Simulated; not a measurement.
Task: the interaction energy of a dimer with the counterpoise correction of SSi, with the Python package of the program (0.2.0). Give the script and its output. Use (for the species named): B3LYP, def2-SVP basis, multiplicity 1, D4 dispersion.

```yaml
atoms:
  - { symbol: Si, position_ang: [0.0000, 0.0000, 0.0000] }
  - { symbol: S, position_ang: [0.0000, 0.0000, 2.1000] }
```

Script `ssi.py`:
```python
# -*- coding: utf-8 -*-
"""Binding of a SSi dimer at a trial geometry."""

import dft as az
import numpy as np

FIRST = [
    ("Si", (0.0, 0.0, -1.05)),
    ("S", (0.0, 0.0, 1.05)),
]
SECOND = [
    ("Si", (3.4714, -0.5216, 0.7477)),
    ("S", (2.9399, -1.7841, 2.3394)),
]

def energy(atoms, ghosts=()):
    molecule = az.Crystal.molecule()
    for symbol, xyz in atoms:
        molecule = molecule.atom(symbol, xyz)
    calc = (
        molecule.calculation()
        .basis(gaussian="def2-SVP")
        .functional("b3lyp", dispersion="d4")
    )
    deck = calc.input()
    if ghosts:
        deck = deck.set(az.key.basis.gaussian.ghost_atoms, [{"symbol": s, "position_ang": list(xyz)} for s, xyz in ghosts])
    return az.Session.from_dict(deck).plan().execute().report["free_energy_ev"]

# monomers in their own basis and in the basis of the dimer
direction = np.array([0.8571, -0.3082, 0.4127])
print("shift (A)   counterpoise-corrected interaction (eV)")
for shift in (-0.3, 0.0, 0.4, 1.0, 2.0):
    moved = [(s, tuple(np.round(np.array(xyz) + shift * direction, 4))) for s, xyz in SECOND]
    gain = energy(FIRST + moved) - energy(FIRST, moved) - energy(moved, FIRST)
    print(f"{shift:8.2f} {gain:14.3f}")
```

```console
$ python ssi.py
shift (A)   counterpoise-corrected interaction (eV)
   -0.30          0.064
    0.00         -0.032
    0.40         -0.067
    1.00         -0.052
    2.00         -0.018
```

Caveats:
- The dimer is a generated trial pose of unrelaxed monomers, not a minimum, so the figure is no binding energy, and the basis set is small.
- b3lyp holds the VWN-RPA fit, as in Gaussian; the form of ORCA and Turbomole is b3lyp5.
- The spin state was assumed, and another may lie lower.
- Timing: 21 s on 1 thread of Arm Neoverse V1, on a shared host, peak memory 0.21 GiB.
